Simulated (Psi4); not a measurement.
# [SiF3]− (SMILES F[Si-](F)F): SCS-DLPNO-MP2/def2-SV(P) (density fitting, density fitting for correlation, pno convergence tight), part 2 of 2

Psi4 1.11. Earlier steps stand in the parts before.

**3. The distorted shape at the same level**

Input file job.inp:

```
memory 1600 mb

molecule molecule1 {
  -1 1
  Si
  F 1 1.693461
  F 1 3.3917 2 93.73622
  F 1 1.696936 2 93.64187 3 93.98369
  units angstrom
  symmetry c1
  no_reorient
  no_com
}

set basis def2-SV(P)
set reference rhf
set scf_type df
set freeze_core true
set pno_convergence tight

energy("scs-dlpno-mp2")
```

The run is started by

```console
psi4 -i job.inp -o job.out -n 1
```

job.out:

```text
Psi4 1.11 release

   => Loading Basis Set <=

    Name: DEF2-SV(P)
    Role: ORBITAL
    Keyword: BASIS

         ---------------------------------------------------------
                                   SCF
                              RHF Reference
                        1 Threads,   1525 MiB Core
         ---------------------------------------------------------

  ==> Geometry <==

    Molecular point group: c1
    Full point group: C1

    Geometry (in Angstrom), charge = -1, multiplicity = 1:

       Center              X                  Y                   Z               Mass
    ------------   -----------------  -----------------  -----------------  -----------------
         SI          -0.377726568226    -0.730412675950    -0.305115607103    27.976926534650
         F           -0.377726568226    -0.730412675950     1.388345392897    18.998403162730
         F           -0.377726568226     2.654078687112    -0.526129415178    18.998403162730
         F            1.311690855956    -0.848064993541    -0.412904693429    18.998403162730

  Running in c1 symmetry.

  Rotational constants: A =      0.21663  B =      0.08251  C =      0.06948 [cm^-1]
  Rotational constants: A =   6494.41646  B =   2473.57328  C =   2082.99502 [MHz]
  Nuclear repulsion =  137.702999391334572

  Charge       = -1
  Multiplicity = 1
  Electrons    = 42
  Nalpha       = 21
  Nbeta        = 21

  ==> Algorithm <==

  SCF Algorithm Type is DF.
  DIIS enabled.
  MOM disabled.
  Fractional occupation disabled.
  Guess Type is SAD.
  Energy threshold   = 1.00e-08
  Density threshold  = 1.00e-08
  Integral threshold = 1.00e-12

  ==> Primary Basis <==

  Basis Set: DEF2-SV(P)
    Blend: DEF2-SV(P)
    Number of shells: 26
    Number of basis functions: 60
    Number of Cartesian functions: 64
    Spherical Harmonics?: true
    Max angular momentum: 2

   => Loading Basis Set <=

    Name: (DEF2-SV(P) AUX)
    Role: JKFIT
    Keyword: DF_BASIS_SCF

  ==> Integral Setup <==

  DFHelper Memory: AOs need 0.010 GiB; user supplied 1.118 GiB.
  SCF_SUBTYPE=INCORE selected. In-core MEM_DF algorithm will be used.
  Using in-core AOs.

  ==> MemDFJK: Density-Fitted J/K Matrices <==

    J tasked:                   Yes
    K tasked:                   Yes
    wK tasked:                   No
    Memory [MiB]:              1144
    Algorithm:                 Core
    Schwarz Cutoff:           1E-12
    Mask sparsity (%):      13.0556
    Fitting Condition:        1E-10

   => Auxiliary Basis Set <=

  Basis Set: (DEF2-SV(P) AUX)
    Blend: DEF2-UNIVERSAL-JKFIT
    Number of shells: 113
    Number of basis functions: 359
    Number of Cartesian functions: 434
    Spherical Harmonics?: true
    Max angular momentum: 4

  Minimum eigenvalue in the overlap matrix is 5.3624170657E-02.
  Reciprocal condition number of the overlap matrix is 1.7417531682E-02.
    Using symmetric orthogonalization.

  ==> Pre-Iterations <==

  SCF Guess: Superposition of Atomic Densities via on-the-fly atomic UHF (no occupation information).

   -------------------------
    Irrep   Nso     Nmo
   -------------------------
     A         60      60
   -------------------------
    Total      60      60
   -------------------------

  ==> Iterations <==

                           Total Energy        Delta E     RMS |[F,P]|

   @DF-RHF iter SAD:  -585.24215927274145   -5.85242e+02   0.00000e+00
   @DF-RHF iter   1:  -586.79371279337079   -1.55155e+00   1.09287e-02 ADIIS/DIIS
   @DF-RHF iter   2:  -586.88804959837796   -9.43368e-02   7.33466e-03 ADIIS/DIIS
   @DF-RHF iter   3:  -586.94800582696143   -5.99562e-02   3.92811e-04 ADIIS/DIIS
   @DF-RHF iter   4:  -586.94854458888358   -5.38762e-04   9.65070e-05 DIIS
   @DF-RHF iter   5:  -586.94860299292282   -5.84040e-05   3.26775e-05 DIIS
   @DF-RHF iter   6:  -586.94861058137110   -7.58845e-06   1.19371e-05 DIIS
   @DF-RHF iter   7:  -586.94861113229206   -5.50921e-07   3.64259e-06 DIIS
   @DF-RHF iter   8:  -586.94861118725191   -5.49599e-08   8.34340e-07 DIIS
   @DF-RHF iter   9:  -586.94861119070697   -3.45506e-09   1.66621e-07 DIIS
   @DF-RHF iter  10:  -586.94861119086329   -1.56319e-10   5.55610e-08 DIIS
   @DF-RHF iter  11:  -586.94861119087352   -1.02318e-11   2.23852e-08 DIIS
   @DF-RHF iter  12:  -586.94861119087454   -1.02318e-12   2.86879e-09 DIIS
  Energy and wave function converged.

  ==> Post-Iterations <==

    Orbital Energies [Eh]
    ---------------------

    Doubly Occupied:

       1A    -68.723642     2A    -26.123630     3A    -26.122578
       4A    -25.778618     5A     -6.079160     6A     -4.185100
       7A     -4.185069     8A     -4.183180     9A     -1.400379
      10A     -1.377157    11A     -1.016014    12A     -0.613420
      13A     -0.534705    14A     -0.520282    15A     -0.506977
      16A     -0.480077    17A     -0.465185    18A     -0.272452
      19A     -0.158356    20A     -0.158320    21A     -0.145160

    Virtual:

      22A      0.203307    23A      0.279030    24A      0.355185
      25A      0.457567    26A      0.726864    27A      0.744730
      28A      0.751348    29A      0.817348    30A      0.826068
      31A      0.864873    32A      0.941370    33A      1.127463
      34A      1.618419    35A      1.644313    36A      1.680732
      37A      1.704340    38A      1.724881    39A      1.784225
      40A      1.804440    41A      1.877826    42A      1.879747
      43A      1.944290    44A      2.091721    45A      2.190517
      46A      3.588216    47A      3.606334    48A      3.609069
      49A      3.612192    50A      3.615348    51A      3.656548
      52A      3.682662    53A      3.745584    54A      3.940343
      55A      3.943144    56A      3.943651    57A      3.944887
      58A      3.945141    59A      3.945143    60A      4.027796

    Final Occupation by Irrep:
              A
    DOCC [    21 ]
    NA   [    21 ]
    NB   [    21 ]

  @DF-RHF Final Energy:  -586.94861119087454

   => Energetics <=

    Nuclear Repulsion Energy =            137.7029993913345720
    One-Electron Energy =               -1103.2443001180656665
    Two-Electron Energy =                 378.5926895358566640
    Total Energy =                       -586.9486111908745443

Computation Completed

Properties will be evaluated at   0.000000,   0.000000,   0.000000 [a0]

Properties computed using the SCF density matrix

 Multipole Moments:

 ------------------------------------------------------------------------------------
     Multipole            Electronic (a.u.)      Nuclear  (a.u.)        Total (a.u.)
 ------------------------------------------------------------------------------------

 L = 1.  Multiply by 2.5417464519 to convert [e a0] to [Debye]
 Dipole X            :          0.5136880           -0.5329641           -0.0192762
 Dipole Y            :         -2.9890044           -1.0305967           -4.0196012
 Dipole Z            :          0.6824303           -0.4305116            0.2519187
 Magnitude           :                                                    4.0275338

 ------------------------------------------------------------------------------------

	total time  =          1 seconds =       0.02 minutes

  //>>>>>>>>>>>>>>>>>>>>>>>>>>>>>>>>>>>//
  //             DLPNO-MP2             //
  //<<<<<<<<<<<<<<<<<<<<<<<<<<<<<<<<<<<//

   => Loading Basis Set <=

    Name: (DEF2-SV(P) AUX)
    Role: RIFIT
    Keyword: DF_BASIS_MP2

   --------------------------------------------
                     DLPNO-MP2
   --------------------------------------------

  DLPNO convergence set to TIGHT.

  Detailed DLPNO thresholds and cutoffs:
    T_CUT_DO     = 5.000e-03
    T_CUT_PNO    = 1.000e-09
    T_CUT_DO_IJ  = 1.000e-05
    T_CUT_PRE    = 1.000e-06
    T_CUT_DO_PRE = 3.000e-02
    T_CUT_MKN    = 1.000e-03
    T_CUT_CLMO   = 1.000e-04
    T_CUT_CPAO   = 1.000e-04
    S_CUT        = 1.000e-08
    F_CUT        = 1.000e-05

  ==> Boys Localizer <==

    Convergence =   1.000E-12
    Maxiter     =        1000

    Iteration                   Metric       Residual
    @Boys    0   1.3691431904751198E+02              -
    @Boys    1   1.7946532175582394E+02   3.107856E-01
    @Boys    2   1.8490926662430564E+02   3.033424E-02
    @Boys    3   1.8519275421338995E+02   1.533117E-03
    @Boys    4   1.8520904656506818E+02   8.797510E-05
    @Boys    5   1.8521346987378479E+02   2.388279E-05
    @Boys    6   1.8521564941604268E+02   1.176773E-05
    @Boys    7   1.8521680085195615E+02   6.216731E-06
    @Boys    8   1.8521747815916683E+02   3.656835E-06
    @Boys    9   1.8521790593197323E+02   2.309570E-06
    @Boys   10   1.8521812833858840E+02   1.200784E-06
    @Boys   11   1.8521841078755409E+02   1.524953E-06
    @Boys   12   1.8521857950891356E+02   9.109319E-07
    @Boys   13   1.8521881591016503E+02   1.276337E-06
    @Boys   14   1.8521900228405349E+02   1.006236E-06
    @Boys   15   1.8521916654191290E+02   8.868305E-07
    @Boys   16   1.8521941025311961E+02   1.315799E-06
    @Boys   17   1.8521959862100485E+02   1.016999E-06
    @Boys   18   1.8521981968596873E+02   1.193529E-06
    @Boys   19   1.8522001605960503E+02   1.060219E-06
    @Boys   20   1.8522033990443043E+02   1.748433E-06
    @Boys   21   1.8522059016247749E+02   1.351137E-06
    @Boys   22   1.8522093403413842E+02   1.856552E-06
    @Boys   23   1.8522124310265525E+02   1.668648E-06
    @Boys   24   1.8522148580944105E+02   1.310361E-06
    @Boys   25   1.8522180000787932E+02   1.696339E-06
    @Boys   26   1.8522229248792164E+02   2.658867E-06
    @Boys   27   1.8522268489117158E+02   2.118553E-06
[... 960 lines of this table left out ...]
    @Boys  988   1.8524178802262534E+02   7.855760E-10
    @Boys  989   1.8524178811517999E+02   4.996424E-10
    @Boys  990   1.8524178824681920E+02   7.106345E-10
    @Boys  991   1.8524178835394372E+02   5.782957E-10
    @Boys  992   1.8524178847469994E+02   6.518844E-10
    @Boys  993   1.8524178858877880E+02   6.158376E-10
    @Boys  994   1.8524178871907264E+02   7.033718E-10
    @Boys  995   1.8524178880516592E+02   4.647617E-10
    @Boys  996   1.8524178893860534E+02   7.203527E-10
    @Boys  997   1.8524178905240908E+02   6.143524E-10
    @Boys  998   1.8524178913597834E+02   4.511361E-10
    @Boys  999   1.8524178930056027E+02   8.884709E-10
    @Boys 1000   1.8524178940221253E+02   5.487545E-10

    Boys Localizer failed.

  ==> Forming Local MO Domains <==

    Auxiliary BFs per Local MO:
      Average =  139 AUX BFs (2 atoms)
      Min     =  110 AUX BFs (2 atoms)
      Max     =  206 AUX BFs (4 atoms)

    Projected AOs per Local MO:
      Average =   60 PAOs (4 atoms)
      Min     =   60 PAOs (4 atoms)
      Max     =   60 PAOs (4 atoms)

    Local MOs per Local MO:
      Average =   13 LMOs
      Min     =   13 LMOs
      Max     =   13 LMOs

    Screened 0 of 169 LMO pairs (0.00 %)
             0 pairs met overlap criteria
             13 pairs met energy criteria

    Screened LMO pair energy =  0.000000000000

  ==> Merging LMO Domains into LMO Pair Domains <==

    Auxiliary BFs per Local MO pair:
      Average =  173 AUX BFs (3 atoms)
      Min     =  110 AUX BFs (2 atoms)
      Max     =  206 AUX BFs (4 atoms)

    Local MOs per Local MO pair:
      Average =   13 LMOs
      Min     =   13 LMOs
      Max     =   13 LMOs

    Projected AOs per Local MO pair:
      Average =   60 PAOs (4 atoms)
      Min     =   60 PAOs (4 atoms)
      Max     =   60 PAOs (4 atoms)

    Coefficient sparsity in AO -> LMO transform:   0.00 %
    Coefficient sparsity in AO -> PAO transform:   0.00 %
    Coefficient sparsity in combined transforms:   0.00 %

    Storing transformed LMO/PAO integrals in sparse format.
    Required memory: 0.001 GiB (0.00 % reduction from dense format)

  ==> Transforming 3-Index Integrals to LMO/PAO basis <==

  ==> Forming Pair Natural Orbitals <==

    Natural Orbitals per Local MO pair:
      Avg:  24 NOs
      Min:  14 NOs
      Max:  32 NOs

    PNO truncation energy = -0.000001545788

  ==> Local MP2 <==

    E_CONVERGENCE = 1.00e-06
    R_CONVERGENCE = 1.00e-06

                     Corr. Energy    Delta E     Max R
  @LMP2 iter   0:  -0.638533513952 -6.385e-01  1.325e-03
  @LMP2 iter   1:  -0.645770620817 -7.237e-03  3.878e-04
  @LMP2 iter   2:  -0.646059558474 -2.889e-04  1.328e-04
  @LMP2 iter   3:  -0.646100388659 -4.083e-05  9.031e-05
  @LMP2 iter   4:  -0.646110274241 -9.886e-06  1.787e-05
  @LMP2 iter   5:  -0.646110920840 -6.466e-07  6.442e-06
  @LMP2 iter   6:  -0.646110974100 -5.326e-08  1.515e-06
  @LMP2 iter   7:  -0.646110979159 -5.060e-09  5.674e-07

  Total DLPNO-MP2 Correlation Energy:  -0.646112524947
    MP2 Correlation Energy:            -0.646110979159
    LMO Truncation Correction:          0.000000000000
    PNO Truncation Correction:         -0.000001545788

	total time  =          0 seconds =       0.00 minutes

    Psi4 run time: 0:00:01.87
```

Run time: 3 s. Hardware: 1 thread of Intel Xeon Platinum 8488C (Sapphire Rapids), shared host; peak memory 0.22 GiB.

**4. Results**

The summary covers parts 1 to 2.

At SCS-DLPNO-MP2/def2-SV(P) (density fitting, density fitting for correlation, pno convergence tight), 8 core orbitals frozen:

```
                                                              quantity          value
                                             first shape: total energy  -587.71412 Eh
                      first shape: HOMO energy (Hartree–Fock orbitals)       -3.34 eV
                      first shape: LUMO energy (Hartree–Fock orbitals)       10.38 eV
    first shape: HOMO–LUMO gap (to an unbound level, set by the basis)       13.72 eV
              first shape: correlation energy (8 core orbitals frozen)     -621.1 mEh
                                         distorted shape: total energy  -587.57196 Eh
                  distorted shape: HOMO energy (Hartree–Fock orbitals)       -3.95 eV
                  distorted shape: LUMO energy (Hartree–Fock orbitals)        5.53 eV
distorted shape: HOMO–LUMO gap (to an unbound level, set by the basis)        9.48 eV
          distorted shape: correlation energy (8 core orbitals frozen)     -623.4 mEh
    energy change with the Si1–F3 bond stretched from 1.696 to 3.392 Å       3.868 eV
```

With the Si1–F3 bond stretched from 1.696 to 3.392 Å the energy rises by 3.87 eV (89 kcal/mol). The first shape isn't relaxed at this level, so the change isn't measured from a minimum.
